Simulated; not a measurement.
# SnW: what a guessed cell relaxes into

Where does this trial cell of SnW go when cell and atoms are let free?

Method: DFT PBE, scalar-relativistic, plane waves, PAW.

## 1. The starting structure

Symmetry: F-43m, No. 216, cubic system. The conventional cell has a = 5.783 Å, b = 5.783 Å, c = 5.783 Å, α = 90.00°, β = 90.00°, γ = 90.00°. Around Sn (site symmetry -43m) lie 4 W at 2.50 Å. W (site symmetry -43m) is surrounded by 4 Sn at 2.50 Å.

Structure file:

```cif
data_structure
_symmetry_space_group_name_H-M 'F-43m'
_symmetry_Int_Tables_number 216
_cell_length_a 5.7831
_cell_length_b 5.7831
_cell_length_c 5.7831
_cell_angle_alpha 90.000
_cell_angle_beta 90.000
_cell_angle_gamma 90.000
_cell_volume 193.41
loop_
_atom_site_label
_atom_site_type_symbol
_atom_site_symmetry_multiplicity
_atom_site_Wyckoff_symbol
_atom_site_fract_x
_atom_site_fract_y
_atom_site_fract_z
_atom_site_occupancy
Sn1 Sn 4 d 0.25000 0.25000 0.75000 1
W1 W 4 a 0.00000 0.00000 0.00000 1
```

Recipe of the guess: species swapped into a database cell of GaAs (F-43m, No. 216), with W on the Ga sites and Sn on the As sites. Lengths come from tabulated atomic sizes and are only a guess.

## 2. A first look at the guess

Input file input.yaml:

```yaml
crystal:
  lattice:
    - [0.0, 2.8915627, 2.8915627]
    - [2.8915627, 0.0, 2.8915627]
    - [2.8915627, 2.8915627, 0.0]
  atoms:
    - { symbol: Sn, position: [0.25, 0.25, 0.25] }
    - { symbol: W, position: [0.0, 0.0, 0.0] }
basis:
  ecutwfc: 420
kpoints:
  mp_grid: { grid: [6, 6, 6] }
hamiltonian:
  xc: pbe
scf:
  occupations: { method: gaussian, width: 0.1 }
  lower_state_search: "off"
output:
  forces: true
  stress: true
  eigenvalues: true
```

Launch:

```bash
> dft run input.yaml --threads 1 --pin off --max-ram 2560MiB --backend cpu --events-out ev --progress --plain --runs-dir out
```

Log, cut to the lines that bear on the results:

```text
Warning: RAYON_NUM_THREADS=1 ignored (pool sized by the plan → 1); use --threads N
[...]
Pseudopotentials: kind: paw
Pseudopotential: Sn, paw, valence charge 14, recommended cutoff 420 eV (normal), Sn.paw
Pseudopotential: W, paw, valence charge 14, recommended cutoff 420 eV (normal), W.paw
Functional definition: PBE
[...]
Crystal: 2 atoms, lattice volume = 48.353 Å³
Basis set: ecut = 420 eV, 941 PW (Γ), exchange–correlation on 60×60×60 points (8 copies of the dense FFT grid, shifted against one another)
Bands: 18, of which v1, the nominal top of the filled ones, is band 14 counted from 1 (13 counted from 0)
Symmetry: 24 space group operations
Space group: F-43m (ITA 216), of the structure as read, at distance tolerance 3.6e-5 Å
k-points: 16 of 216 (time reversal used)
[...]
SCF iter   1: F=—  HF=-16403.927552 eV  |F-HF|=—  |Δ(HF+E_count)|=         —  Δρ=4.09e-3  dr2=7.22e-3  ethr=1.77e-3  ⟨swp⟩=6.0  Hψ=1563  notcnv=0
[...]
SCF iter   7: F=-16403.926892 eV  HF=-16403.926892 eV  |F-HF|=2.66e-9  |Δ(HF+E_count)|=   1.55e-8  Δρ=3.31e-6  dr2=6.11e-9  ethr=3.57e-10  ⟨swp⟩=4.9  Hψ=927  notcnv=0
[...]
SCF converged after 7 iterations
Free energy (F): -16403.926892 eV
[...]
E sigma→0 (E₀):  -16403.917411 eV
Entropy (-TS):   -0.018961 eV (-9.480 meV/atom)
Fermi energy:    12.408686 eV
[...]
--- Forces (eV/Å), atoms counted from 1 ---
  atom   1  Sn    -0.00000000     0.00000000     0.00000000
  atom   2  W      0.00000000     0.00000000    -0.00000000
[...]
--- Stress (GPa, compression-positive) ---
       23.425086       0.000000      -0.000000
        0.000000      23.425086       0.000000
       -0.000000       0.000000      23.425086
  P = ⅓ Tr σ = 23.4251 GPa (234.251 kbar)
--- Band table (eV; the first three rows and the last of 16) ---
  k-point 0: bands = ["-61.3653", "-25.7255", "-25.7255", "-25.7255", "-8.3129", "-8.3129", "-8.3129", "-8.2712", "-8.2712", "2.6333", "9.9176", "9.9176", "9.9176", "12.3822", "12.3822", "18.0820", "20.1764", "20.1764"]
[...]
```

Run time: 1.3 s. Hardware: 1 thread of Arm Neoverse V2, shared host; peak memory 0.3 GiB.

From the probe: pressure 23.4 GPa, largest force 0.00 eV/Å, gap on this mesh none (metal). A guess like this is first relaxed loosely on the coarse mesh.

## 3. Rough relaxation on the coarse mesh

Changes to input.yaml since step 2:

```diff
@@ -21 +21,6 @@
   eigenvalues: true
+relax:
+  adjacent_minimum: "off"
+  f_tol: 0.04
+  max_steps: 70
+  cell: { stress_tol: 0.4 }
```

Launch:

```bash
> dft run input.yaml --threads 1 --pin off --max-ram 2560MiB --backend cpu --events-out ev --progress --plain --runs-dir out
```

Log:

```text
Warning: RAYON_NUM_THREADS=1 ignored (pool sized by the plan → 1); use --threads N
Engine: dft, aarch64-unknown-linux-gnu
[... 4 set-up lines as earlier in the session ...]
  parameter kappa = 0.804
  parameter beta = 0.06672455060314922
  exchange = pbe_x(kappa = kappa, mu = beta*pi^2/3)
  correlation = pbe_c(beta = beta)
Crystal: 2 atoms, lattice volume = 48.353 Å³
Basis set: ecut = 420 eV, 941 PW (Γ), exchange–correlation on 60×60×60 points (8 copies of the dense FFT grid, shifted against one another)
Bands: 18, of which v1, the nominal top of the filled ones, is band 14 counted from 1 (13 counted from 0)
[... 2 set-up lines as earlier in the session ...]
k-points: 16 of 216 (time reversal used)
Non-local potential: Sn, projectors of the file, l = 0: 2, l = 1: 2, l = 2: 2, l = 3: 2
Non-local potential: W, projectors of the file, l = 0: 3, l = 1: 2, l = 2: 2, l = 3: 1
PAW form: soft (Blöchl's): semilocal exchange-correlation on the pseudo side does not see the compensation charge
PAW one-centre angular grid: Sn, 590 points (default); XC on 64 Gauss nodes
PAW one-centre angular grid: W, 590 points (default); XC on 64 Gauss nodes
Initial density: superposition of atomic densities (neutral atoms: chi_scale 0, normalization atom), corrected by the library's trained network
Initial wavefunctions: pseudopotential atomic-orbital guess
Functional: x = pbe(κ = 0.804, μ = 0.2195149727645171), c = pbe(β = 0.06672455060314922)
SCF iter   1: F=—  HF=-16403.927552 eV  |F-HF|=—  |Δ(HF+E_count)|=         —  Δρ=4.09e-3  dr2=7.22e-3  ethr=1.77e-3  ⟨swp⟩=6.0  Hψ=1563  notcnv=0
preconditioner: auto → Kerker (q_TF=auto, 2.491 Å⁻¹)  [metal: Δε(μ)=0.023 eV  Ē_g=14.405 eV  σ=0.100 eV  W_gap=0.13  n_scr=14 (ndim 8)  ℏωp=23.9 eV  f_vac=0.001  D(μ)=3.78/eV (n_scr^D=50)]
SCF iter   2: F=—  HF=-16403.926816 eV  |F-HF|=—  |Δ(HF+E_count)|=   7.36e-4  Δρ=2.23e-3  dr2=1.61e-3  ethr=2.58e-5  ⟨swp⟩=1.1  Hψ=420  notcnv=0
SCF iter   3: F=—  HF=-16403.926876 eV  |F-HF|=—  |Δ(HF+E_count)|=   6.05e-5  Δρ=5.01e-4  dr2=1.03e-4  ethr=5.74e-6  ⟨swp⟩=2.1  Hψ=360  notcnv=0
SCF iter   4: F=—  HF=-16403.926890 eV  |F-HF|=—  |Δ(HF+E_count)|=   1.36e-5  Δρ=1.06e-4  dr2=3.84e-6  ethr=3.69e-7  ⟨swp⟩=2.8  Hψ=468  notcnv=0
SCF iter   5: F=—  HF=-16403.926892 eV  |F-HF|=—  |Δ(HF+E_count)|=   1.59e-6  Δρ=3.09e-5  dr2=5.61e-7  ethr=1.37e-8  ⟨swp⟩=2.8  Hψ=472  notcnv=0
SCF iter   6: F=—  HF=-16403.926892 eV  |F-HF|=—  |Δ(HF+E_count)|=   5.39e-8  Δρ=1.04e-5  dr2=1.00e-7  ethr=3.57e-10  ⟨swp⟩=7.2  Hψ=1353  notcnv=0
SCF iter   7: F=-16403.926892 eV  HF=-16403.926892 eV  |F-HF|=2.66e-9  |Δ(HF+E_count)|=   1.55e-8  Δρ=3.31e-6  dr2=6.11e-9  ethr=3.57e-10  ⟨swp⟩=4.9  Hψ=927  notcnv=0
SCF 1 converged in 7 iterations: F = -16403.926892 eV  dr2 = 6.11e-9
relax step   1: F+E_penalty+E_count = -16403.92689170 eV  Δ(F+E_penalty+E_count) = +0.000e0 eV  max|allowed force component| = 2.082e-16 eV/Å  Δτ_max = 0.0000 Å  P = +23.425 GPa  Ω = 48.353 Å³  (7 SCF iters, dr2 threshold 1.00e-7 eV, accepted)
Crystal: 2 atoms, lattice volume = 55.776 Å³
Basis set: ecut = 420 eV, 1067 PW (Γ), exchange–correlation on 60×60×60 points (8 copies of the dense FFT grid, shifted against one another)
Initial density: handed on by an earlier stage of this run
Initial wavefunctions: those handed on with the density
iter 1 solved again at ethr=9.81e-5 eV; its pass at ethr=3.10e-3 eV (dr2=2.75e-2 eV) is discarded
SCF iter   1: F=—  HF=-16404.539176 eV  |F-HF|=—  |Δ(HF+E_count)|=         —  Δρ=5.25e-3  dr2=2.72e-2  ethr=9.81e-5  ⟨swp⟩=1.0  Hψ=1923  notcnv=0
preconditioner: auto → LDOS  [metal: Δε(μ)=0.024 eV  Ē_g=13.749 eV  σ=0.100 eV  W_gap=0.14  n_scr=14 (ndim 8)  ℏωp=22.2 eV  f_vac=0.012  D(μ)=4.30/eV (n_scr^D=58)  β→1.0]
SCF iter   2: F=—  HF=-16404.535617 eV  |F-HF|=—  |Δ(HF+E_count)|=   3.56e-3  Δρ=1.42e-3  dr2=9.94e-4  ethr=9.73e-5  ⟨swp⟩=2.0  Hψ=358  notcnv=0
preconditioner: auto → Kerker (q_TF=auto, 2.432 Å⁻¹)  [metal: Δε(μ)=0.025 eV  Ē_g=13.667 eV  σ=0.100 eV  W_gap=0.14  n_scr=14 (ndim 8)  ℏωp=22.2 eV  f_vac=0.006  D(μ)=4.41/eV (n_scr^D=58)  β→0.5]
SCF iter   3: F=—  HF=-16404.535844 eV  |F-HF|=—  |Δ(HF+E_count)|=   2.27e-4  Δρ=6.87e-4  dr2=3.13e-4  ethr=3.55e-6  ⟨swp⟩=2.7  Hψ=449  notcnv=0
SCF iter   4: F=—  HF=-16404.535883 eV  |F-HF|=—  |Δ(HF+E_count)|=   3.88e-5  Δρ=1.77e-4  dr2=2.92e-5  ethr=1.12e-6  ⟨swp⟩=2.2  Hψ=363  notcnv=0
SCF iter   5: F=—  HF=-16404.535879 eV  |F-HF|=—  |Δ(HF+E_count)|=   4.17e-6  Δρ=6.23e-5  dr2=1.76e-6  ethr=1.04e-7  ⟨swp⟩=2.0  Hψ=436  notcnv=0
SCF iter   6: F=-16404.535882 eV  HF=-16404.535882 eV  |F-HF|=1.46e-7  |Δ(HF+E_count)|=   2.58e-6  Δρ=1.27e-5  dr2=1.14e-7  ethr=7.14e-10  ⟨swp⟩=8.1  Hψ=1412  notcnv=0
SCF 2 converged in 6 iterations: F = -16404.535882 eV  dr2 = 1.14e-7
relax step   2: F+E_penalty+E_count = -16404.53588175 eV  Δ(F+E_penalty+E_count) = -6.090e-1 eV  max|allowed force component| = 1.793e-16 eV/Å  Δτ_max = 0.0000 Å  P = +5.091 GPa  Ω = 55.776 Å³  energy of the carried Pulay correction = -2.568e-3 eV  (6 SCF iters, dr2 threshold 2.00e-7 eV, accepted)
Crystal: 2 atoms, lattice volume = 58.254 Å³
Basis set: ecut = 420 eV, 1139 PW (Γ), exchange–correlation on 60×60×60 points (8 copies of the dense FFT grid, shifted against one another)
iter 1 solved again at ethr=3.43e-6 eV; its pass at ethr=3.10e-3 eV (dr2=9.60e-4 eV) is discarded
SCF iter   1: F=—  HF=-16404.583377 eV  |F-HF|=—  |Δ(HF+E_count)|=         —  Δρ=1.11e-3  dr2=9.20e-4  ethr=3.43e-6  ⟨swp⟩=2.1  Hψ=1889  notcnv=0
preconditioner: auto → Kerker (q_TF=auto, 2.415 Å⁻¹)  [metal: Δε(μ)=0.025 eV  Ē_g=13.533 eV  σ=0.100 eV  W_gap=0.14  n_scr=14 (ndim 8)  ℏωp=21.8 eV  f_vac=0.009  D(μ)=4.78/eV (n_scr^D=58)]
SCF iter   2: F=—  HF=-16404.583355 eV  |F-HF|=—  |Δ(HF+E_count)|=   2.27e-5  Δρ=6.46e-4  dr2=2.88e-4  ethr=3.29e-6  ⟨swp⟩=1.2  Hψ=292  notcnv=0
SCF iter   3: F=—  HF=-16404.583383 eV  |F-HF|=—  |Δ(HF+E_count)|=   2.84e-5  Δρ=2.15e-4  dr2=5.58e-5  ethr=1.03e-6  ⟨swp⟩=1.1  Hψ=292  notcnv=0
SCF iter   4: F=—  HF=-16404.583396 eV  |F-HF|=—  |Δ(HF+E_count)|=   1.34e-5  Δρ=7.71e-5  dr2=4.99e-6  ethr=1.99e-7  ⟨swp⟩=2.0  Hψ=359  notcnv=0
SCF iter   5: F=—  HF=-16404.583399 eV  |F-HF|=—  |Δ(HF+E_count)|=   2.95e-6  Δρ=2.97e-5  dr2=5.62e-7  ethr=1.78e-8  ⟨swp⟩=2.0  Hψ=442  notcnv=0
SCF iter   6: F=-16404.583400 eV  HF=-16404.583399 eV  |F-HF|=5.51e-8  |Δ(HF+E_count)|=   9.73e-8  Δρ=8.58e-6  dr2=6.05e-8  ethr=7.14e-10  ⟨swp⟩=6.2  Hψ=1228  notcnv=0
SCF 3 converged in 6 iterations: F = -16404.583400 eV  dr2 = 6.05e-8
relax step   3: F+E_penalty+E_count = -16404.58339954 eV  Δ(F+E_penalty+E_count) = -4.752e-2 eV  max|allowed force component| = 1.966e-16 eV/Å  Δτ_max = 0.0000 Å  P = +1.297 GPa  Ω = 58.254 Å³  energy of the carried Pulay correction = -3.347e-3 eV  (6 SCF iters, dr2 threshold 2.00e-7 eV, accepted)
Crystal: 2 atoms, lattice volume = 59.153 Å³
iter 1 solved again at ethr=6.77e-7 eV; its pass at ethr=3.10e-3 eV (dr2=1.89e-4 eV) is discarded
SCF iter   1: F=—  HF=-16404.587047 eV  |F-HF|=—  |Δ(HF+E_count)|=         —  Δρ=3.58e-4  dr2=8.45e-5  ethr=6.77e-7  ⟨swp⟩=2.9  Hψ=1834  notcnv=0
preconditioner: auto → Kerker (q_TF=auto, 2.409 Å⁻¹)  [metal: Δε(μ)=0.025 eV  Ē_g=13.477 eV  σ=0.100 eV  W_gap=0.14  n_scr=14 (ndim 8)  ℏωp=21.6 eV  f_vac=0.008  D(μ)=4.97/eV (n_scr^D=58)]
SCF iter   2: F=—  HF=-16404.587053 eV  |F-HF|=—  |Δ(HF+E_count)|=   5.81e-6  Δρ=2.20e-4  dr2=3.37e-5  ethr=3.02e-7  ⟨swp⟩=1.1  Hψ=289  notcnv=0
SCF iter   3: F=—  HF=-16404.587057 eV  |F-HF|=—  |Δ(HF+E_count)|=   4.08e-6  Δρ=6.08e-5  dr2=4.99e-6  ethr=1.20e-7  ⟨swp⟩=1.9  Hψ=308  notcnv=0
SCF iter   4: F=—  HF=-16404.587058 eV  |F-HF|=—  |Δ(HF+E_count)|=   1.12e-6  Δρ=2.42e-5  dr2=4.51e-7  ethr=1.78e-8  ⟨swp⟩=2.0  Hψ=364  notcnv=0
SCF iter   5: F=-16404.587058 eV  HF=-16404.587058 eV  |F-HF|=4.30e-9  |Δ(HF+E_count)|=   3.73e-7  Δρ=7.97e-6  dr2=5.70e-8  ethr=7.14e-10  ⟨swp⟩=6.9  Hψ=1298  notcnv=0
SCF 4 converged in 5 iterations: F = -16404.587058 eV  dr2 = 5.70e-8
relax step   4: F+E_penalty+E_count = -16404.58705848 eV  Δ(F+E_penalty+E_count) = -3.659e-3 eV  max|allowed force component| = 7.401e-17 eV/Å  Δτ_max = 0.0000 Å  P = +0.122 GPa  Ω = 59.153 Å³  energy of the carried Pulay correction = -3.620e-3 eV  (5 SCF iters, dr2 threshold 2.00e-7 eV, accepted)
Initial wavefunctions: pseudopotential atomic-orbital guess (no wavefunctions were taken with the density)
iter 1 solved again at ethr=5.41e-8 eV; its pass at ethr=3.10e-3 eV (dr2=1.52e-5 eV) is discarded
SCF iter   1: F=—  HF=-16404.589795 eV  |F-HF|=—  |Δ(HF+E_count)|=         —  Δρ=2.94e-4  dr2=3.79e-6  ethr=5.41e-8  ⟨swp⟩=3.4  Hψ=2292  notcnv=0
preconditioner: auto → Kerker (q_TF=auto, 2.409 Å⁻¹)  [metal: Δε(μ)=0.025 eV  Ē_g=13.476 eV  σ=0.100 eV  W_gap=0.14  n_scr=14 (ndim 8)  ℏωp=21.6 eV  f_vac=0.008  D(μ)=4.98/eV (n_scr^D=58)]
SCF iter   2: F=—  HF=-16404.589988 eV  |F-HF|=—  |Δ(HF+E_count)|=   1.93e-4  Δρ=1.51e-4  dr2=1.15e-6  ethr=1.36e-8  ⟨swp⟩=2.6  Hψ=506  notcnv=0
SCF iter   3: F=—  HF=-16404.590055 eV  |F-HF|=—  |Δ(HF+E_count)|=   6.75e-5  Δρ=1.57e-5  dr2=3.29e-8  ethr=4.09e-9  ⟨swp⟩=2.1  Hψ=495  notcnv=0
SCF iter   4: F=—  HF=-16404.590055 eV  |F-HF|=—  |Δ(HF+E_count)|=   3.73e-7  Δρ=2.44e-6  dr2=3.61e-9  ethr=1.18e-10  ⟨swp⟩=2.0  Hψ=367  notcnv=0
SCF iter   5: F=-16404.590055 eV  HF=-16404.590055 eV  |F-HF|=2.03e-9  |Δ(HF+E_count)|=   6.24e-9  Δρ=9.81e-7  dr2=5.26e-10  ethr=4.57e-12  ⟨swp⟩=5.9  Hψ=1060  notcnv=0
SCF 5 converged in 5 iterations: F = -16404.590055 eV  dr2 = 5.26e-10
relax step   5: F+E_penalty+E_count = -16404.59005543 eV  Δ(F+E_penalty+E_count) = -2.997e-3 eV  max|allowed force component| = 7.170e-17 eV/Å  Δτ_max = 0.0000 Å  P = +0.114 GPa  Ω = 59.153 Å³  stress off target by 1.14e-1 GPa  SCF on the basis re-selected at this cell (its energy is not comparable with the rows above)  (5 SCF iters)
basis re-selected at this cell: Δ(F+E_penalty+E_count) = -2.997e-3 eV, ΔP = -0.008 GPa vs the last step (what re-selecting the basis moved, of the pressure what is left beyond the Pulay correction that the steps carried, after the strain that the cell walked since its last selection, with what the two solves' SCF thresholds leave and, on support functions, any second-order correction that the steps lacked; it is no measure of the basis error at this ecutwfc). This SCF's stress stands 1.14e-1 GPa from its target on what of the cell is left free (relax.cell.stress_tol is 4.00e-1 GPa) and its largest allowed force component is 7.17e-17 eV/Å (relax.f_tol is 4.00e-2 eV/Å): within both
SCF converged after 5 iterations
Free energy (F): -16404.590055 eV
Harris-Foulkes:  -16404.590055 eV  (|F-HF|=2.03e-9)
Internal energy: -16404.565153 eV  (E = F + TS)
E sigma→0 (E₀):  -16404.577604 eV
Entropy (-TS):   -0.024902 eV (-12.451 meV/atom)
Fermi energy:    9.413246 eV
--- Per-component energies (eV) ---
  E_band       = -346.816924
  E_kinetic    = 633.392109
  E_local      = -2272.892197  (includes V_loc(G=0)·N_el)
  E_nonlocal   = -27.275920
  E_hartree    = 1066.527082
  E_xc         = -644.625792
  E_vxc        = -328.650714  (∫ρ·V_xc dr)
  E_paw        = -12701.628493  (= ΣΔE_a)
  E_vpaw       = -484.444101  (= ΣTr[D̂ρ^β])
  E_aug_tail   = -0.000061  (compensation charges beyond the density's cutoff)
  E_ewald      = -2458.061882
  E_smearing   = -0.024902  (= −TS)
  E_closure    = 0.000000  (closes the sum)
  Σ components = -16404.590055   (vs F -16404.590055, Δ=0.00e0)
--- Forces (eV/Å), atoms counted from 1 ---
  atom   1  Sn     0.00000000     0.00000000     0.00000000
  atom   2  W     -0.00000000    -0.00000000    -0.00000000
  max |Σ_I F_I| component: 6.48e-17 eV/Å
--- Stress (GPa, compression-positive) ---
        0.113696      -0.000000      -0.000000
       -0.000000       0.113696      -0.000000
       -0.000000      -0.000000       0.113696
  P = ⅓ Tr σ = 0.1137 GPa (1.137 kbar)
--- Band table (eV; the first three rows and the last of 16) ---
  k-point 0: bands = ["-64.5886", "-28.8443", "-28.8443", "-28.8443", "-11.0869", "-11.0869", "-11.0869", "-11.0483", "-11.0483", "0.6399", "7.3816", "7.3816", "7.3816", "9.4090", "9.4090", "13.9368", "16.2633", "16.2633"]
  k-point 1: bands = ["-64.5886", "-28.8460", "-28.8445", "-28.8445", "-11.0920", "-11.0879", "-11.0879", "-11.0467", "-11.0467", "0.9329", "7.0420", "7.4917", "7.4917", "9.3540", "9.3540", "13.2282", "14.6666", "15.2086"]
  k-point 2: bands = ["-64.5885", "-28.8494", "-28.8448", "-28.8448", "-11.1024", "-11.0889", "-11.0889", "-11.0445", "-11.0445", "1.6500", "6.4279", "7.6495", "7.6495", "9.4372", "9.4372", "10.6964", "13.9158", "13.9158"]
  k-point 15: bands = ["-64.5884", "-28.8504", "-28.8474", "-28.8461", "-11.1092", "-11.0957", "-11.0908", "-11.0452", "-11.0381", "2.7509", "6.0749", "7.4640", "8.6050", "8.8882", "9.5283", "9.6688", "10.7631", "11.6507"]
--- Relaxed structure (4 steps of the walk, 4 accepted, 1 SCFs on fresh bases) ---
  F+E_penalty+E_count = -16404.59005543 eV   max|allowed force component| = 7.170e-17 eV/Å   (the final SCF, on the basis selected at the relaxed cell)
  cell:  # Å, volume = 59.1531 Å³
    - [-1.8789184371302493e-33, 3.0925430726490917, 3.0925430726490917]
    - [3.0925430726490917, 1.1273510622781492e-33, 3.0925430726490917]
    - [3.0925430726490917, 3.0925430726490917, 9.222623379541019e-33]
  atoms:
    - { symbol: Sn, position: [0.25000000000000006, 0.25000000000000006, 0.25000000000000006] }
    - { symbol: W, position: [1.4070339915223125e-33, -1.2627228129046395e-33, -2.497693476075124e-35] }
```

It took 7 s on 1 thread of Arm Neoverse V2, shared host; peak memory 0.32 GiB.

The steps of the relaxation:

```
step  E - E(step 1) (eV/cell)  largest force component (eV/Å)  pressure (GPa)  volume (Å³)
   1                   0.0000                          0.0000           23.43        48.35
   2                  -0.6090                          0.0000            5.09        55.78
   3                  -0.6565                          0.0000            1.30        58.25
   4                  -0.6602                          0.0000            0.12        59.15
   5                  -0.6632                          0.0000            0.11        59.15
```

Step 1 is the start. Step 5 repeats the geometry before it on a plane-wave basis chosen anew for that cell, so its energy need not be comparable with the rows above.

Lengths and angles in the start's conventional setting:

|  | before | after | change |
| --- | --- | --- | --- |
| a (Å) | 5.783 | 6.185 | +7.0 % |
| b (Å) | 5.783 | 6.185 | +7.0 % |
| c (Å) | 5.783 | 6.185 | +7.0 % |
| volume (Å³/atom) | 24.18 | 29.58 | +22.3 % |
| shortest distance (Å) | 2.504 | 2.678 | +7.0 % |
| space group (0.01 Å) | F-43m | F-43m | same |

The run keeps the 24 symmetry operations of the start, so it could not have lowered the symmetry.

(Part 1 of 2 ends here.)
